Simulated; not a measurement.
# PaH (rocksalt): the equilibrium volume, part 2 of 2

Aim: the volume at which the pressure of PaH (rocksalt) vanishes. The cell was built by placing the elements on the sites of a structure type; the runs don't test whether it is the stable form.

DFT PBE, scalar-relativistic, plane waves, PAW. Earlier steps stand in the parts before.

## Step 8: The same volume on a finer mesh

input.yaml

```yaml
crystal:
  lattice:
    - [0.0, 2.4598275399, 2.4598275399]
    - [2.4598275399, 0.0, 2.4598275399]
    - [2.4598275399, 2.4598275399, 0.0]
  atoms:
    - { symbol: Pa, position: [0.5, 0.5, 0.5], spin: 0.05 }
    - { symbol: H, position: [0.0, 0.0, 0.0] }
basis:
  ecutwfc: 420
  ecutrho_ratio: 4
kpoints:
  mp_grid: { grid: [12, 12, 12] }
hamiltonian:
  xc: pbe
scf:
  occupations: { method: gaussian, width: 0.05 }
  lower_state_search: "off"
output:
  forces: true
  stress: true
  eigenvalues: true
  populations: true
magnetization:
  spin_polarized: true
checkpoint:
  read: start.run
  write: ck
  compress: false
  write_wavefunctions: false
  write_every: 100000
```

It reads its starting density from start.run, saved by an earlier run on this cell.

Command:

```bash
dft run input.yaml --threads 2 --pin off --max-ram 3072MiB --backend cpu --events-out ev --progress --plain --runs-dir out
```

Output (excerpt; [...] marks lines left out):

```text
Warning: RAYON_NUM_THREADS=2 ignored (pool sized by the plan → 2); use --threads N
Pa: projections on atomic orbitals take those of the free atom [Xe 4f14 5d10] 5f2 6s2 6p6 6d1 7s2, of charge +0.00 (hamiltonian.pseudopotentials.projection_atoms); the dataset's partial waves leave at most 6.5e-5 of an orbital's norm unspanned inside its sphere
band count auto-derived: 17 (N_el = 14.0; filled up to band 7; 12 by the electrons, moments and atoms)
[...]
Pseudopotentials: kind: paw
Pseudopotential: Pa, paw, valence charge 13, recommended cutoff 420 eV (normal), Pa.paw
Pseudopotential: H, paw, valence charge 1, recommended cutoff 420 eV (normal), H.paw
Functional definition: PBE
[...]
Crystal: 2 atoms, lattice volume = 29.768 Å³
Basis set: ecut = 420 eV, 561 PW (Γ), exchange–correlation on 48×48×48 points (8 copies of the dense FFT grid, shifted against one another)
Bands: 17, of which v1, the nominal top of the filled ones, is band 7 counted from 1 (6 counted from 0)
Symmetry: 48 space group operations
[...]
WARN: the starting moments were not kept: the SCF closed with an absolute magnetisation of 2.1e-8 μB, where they sum to 0.05 μB in size (1 site). That is at most 0.1 of that sum. Measured as dr2_m measures the in/out step, that magnetisation stands 1.0e-16 eV from none, at or under the [...]
Spin contamination: 0.0000 ħ² per cell (⟨S²⟩ above its minimum at these occupations)
Per-site moments (μB) at R_I (Å): [(-1.0938254380138456e-8, 1.01467886020875), (-6.995282385081676e-10, 1.01467886020875)]
Free energy (F): -13663.852624 eV
[...]
E sigma→0 (E₀):  -13663.850936 eV
Entropy (-TS):   -0.003375 eV (-1.688 meV/atom)
Fermi energy:    17.802351 eV
[...]
--- Forces (eV/Å), atoms counted from 1 ---
  atom   1  Pa     0.00000000    -0.00000000    -0.00000000
  atom   2  H     -0.00000000     0.00000000     0.00000000
[...]
--- Stress (GPa, compression-positive) ---
       -0.266721      -0.000000       0.000000
        0.000000      -0.266721       0.000000
       -0.000000       0.000000      -0.266721
  P = ⅓ Tr σ = -0.2667 GPa (-2.667 kbar)
--- Band table (eV; the first three rows and the last of 144) ---
  k-point 0 ↑: bands = ["-24.4875", "0.1652", "0.1652", "0.1652", "9.5981", "17.0412", "17.8352", "17.8352", "17.8352", "18.5885", "18.5885", "18.5885", "19.5391", "19.5391", "19.5391", "21.9728", "21.9728"]
[...]
--- Löwdin populations: 2 sites ---
  site symbol       q [e]    m [muB]
     0     Pa     13.0430    -0.0000
     1      H      0.9370     0.0000
  spilling = 0.001430 (of n_electrons = 14.000000)
```

Wall time 2 s (2 threads of Arm Neoverse V2, shared host); peak memory 0.33 GiB.

Result: volume 14.884 Å³/atom, pressure -0.27 GPa, metallic, no moment left.

## Step 9: Volume 14.824 Å³/atom

input.yaml

```yaml
crystal:
  lattice:
    - [0.0, 2.4565433871, 2.4565433871]
    - [2.4565433871, 0.0, 2.4565433871]
    - [2.4565433871, 2.4565433871, 0.0]
  atoms:
    - { symbol: Pa, position: [0.5, 0.5, 0.5], spin: 0.05 }
    - { symbol: H, position: [0.0, 0.0, 0.0] }
basis:
  ecutwfc: 420
  ecutrho_ratio: 4
kpoints:
  mp_grid: { grid: [12, 12, 12] }
hamiltonian:
  xc: pbe
scf:
  occupations: { method: gaussian, width: 0.05 }
output:
  forces: true
  stress: true
  eigenvalues: true
  populations: true
magnetization:
  spin_polarized: true
```

Command:

```bash
dft run input.yaml --threads 2 --pin off --max-ram 3072MiB --backend cpu --events-out ev --progress --plain --runs-dir out
```

Output (excerpt; [...] marks lines left out):

```text
Warning: where an SCF of this run starts from atoms to list the orders of its open shells, Pa (site 0, from 0) starts with 1.24 μB on its 5f shell, in the place of the 0.05 μB that the deck gives it: an open f shell starts with all that it can hold by Hund's first rule. To start from [...]
Warning: RAYON_NUM_THREADS=2 ignored (pool sized by the plan → 2); use --threads N
Pa: projections on atomic orbitals take those of the free atom [Xe 4f14 5d10] 5f2 6s2 6p6 6d1 7s2, of charge +0.00 (hamiltonian.pseudopotentials.projection_atoms); the dataset's partial waves leave at most 6.5e-5 of an orbital's norm unspanned inside its sphere
band count auto-derived: 17 (N_el = 14.0; filled up to band 7; 12 by the electrons, moments and atoms)
[...]
Pseudopotentials: kind: paw
Pseudopotential: Pa, paw, valence charge 13, recommended cutoff 420 eV (normal), Pa.paw
Pseudopotential: H, paw, valence charge 1, recommended cutoff 420 eV (normal), H.paw
Functional definition: PBE
[...]
Crystal: 2 atoms, lattice volume = 29.649 Å³
Basis set: ecut = 420 eV, 561 PW (Γ), exchange–correlation on 48×48×48 points (8 copies of the dense FFT grid, shifted against one another)
[...]
WARN: the starting moments were not kept: the SCF closed with an absolute magnetisation of 6.2e-6 μB, where they sum to 0.05 μB in size (1 site). That is at most 0.1 of that sum. Measured as dr2_m measures the in/out step, that magnetisation stands 6.8e-12 eV from none, at or under the [...]
SCF converged after 12 iterations
Magnetization: 0.0000 μB (7.0000 up, 7.0000 down)
Absolute magnetization: 0.0000 μB (∫|ρ↑−ρ↓|, with the PAW one-centre terms)
Spin contamination: 0.0000 ħ² per cell (⟨S²⟩ above its minimum at these occupations)
Per-site moments (μB) at R_I (Å): [(2.9828083734392563e-6, 1.01332414717875), (4.4138075096134546e-7, 1.01332414717875)]
Free energy (F): -13663.852673 eV
[...]
E sigma→0 (E₀):  -13663.850967 eV
Entropy (-TS):   -0.003412 eV (-1.706 meV/atom)
Fermi energy:    17.878986 eV
[...]
--- Forces (eV/Å), atoms counted from 1 ---
  atom   1  Pa     0.00000000    -0.00000000     0.00000000
  atom   2  H     -0.00000000    -0.00000000    -0.00000000
[...]
--- Stress (GPa, compression-positive) ---
        0.129580      -0.000000       0.000000
       -0.000000       0.129580       0.000000
        0.000000      -0.000000       0.129580
  P = ⅓ Tr σ = 0.1296 GPa (1.296 kbar)
--- Band table (eV; the first three rows and the last of 144) ---
  k-point 0 ↑: bands = ["-24.4074", "0.2572", "0.2572", "0.2572", "9.6630", "17.1116", "17.9124", "17.9124", "17.9124", "18.6651", "18.6651", "18.6651", "19.6297", "19.6297", "19.6297", "22.0662", "22.0662"]
[...]
--- Löwdin populations: 2 sites ---
  site symbol       q [e]    m [muB]
     0     Pa     13.0442     0.0000
     1      H      0.9356    -0.0000
  spilling = 0.001440 (of n_electrons = 14.000000)
```

It took 4 s on 2 threads of Arm Neoverse V2, shared host; peak memory 0.38 GiB.

Result: volume 14.824 Å³/atom, pressure 0.13 GPa, metallic, no moment left.

## Step 10: The way to zero pressure

```
step  level      mesh  relaxed  volume (Å³/atom)  pressure (GPa)
   2    PBE     6×6×6  nothing            18.816          -15.25
   3    PBE     6×6×6  nothing            17.875          -12.97
   4    PBE     6×6×6  nothing            16.981          -10.18
   5    PBE     6×6×6  nothing            16.132           -7.00
   6    PBE     6×6×6  nothing            15.326           -2.84
   7    PBE     6×6×6  nothing            14.884           -0.21
   8    PBE  12×12×12  nothing            14.884           -0.27
   9    PBE  12×12×12  nothing            14.824            0.13
```

The cell before and after:

| cell as typed | before | after | change |
| --- | --- | --- | --- |
| a (Å) | 3.761 | 3.474 | -7.6 % |
| b (Å) | 3.761 | 3.474 | -7.6 % |
| c (Å) | 3.761 | 3.474 | -7.6 % |
| volume (Å³/atom) | 18.816 | 14.824 | -21.2 % |
| shortest distance (Å) | 2.660 | 2.457 | -7.6 % |
| space group | Fm-3m | Fm-3m | same |

## Step 11: Results

This closing draws on all 2 parts. Changes of volume or cell count from the first structure of part 1.

```
         quantity                                                                      value
           volume                                                             14.824 Å³/atom
         pressure                                                                   0.13 GPa
conventional cell  a = 4.913 Å, b = 4.913 Å, c = 4.913 Å, α = 90.00°, β = 90.00°, γ = 90.00°
  gap on the mesh                                                               none (metal)
```

In words: From the first run shown, the volume went from 18.82 to 14.82 Å³/atom (-21.2 %) in 8 runs, where the pressure is zero within 0.13 GPa. Spin–orbit coupling is left out, though the cell holds Pa; in elements this heavy it can shift levels and gaps by tenths of an eV. A run loses the moments it was seeded with; other starts can end magnetic.
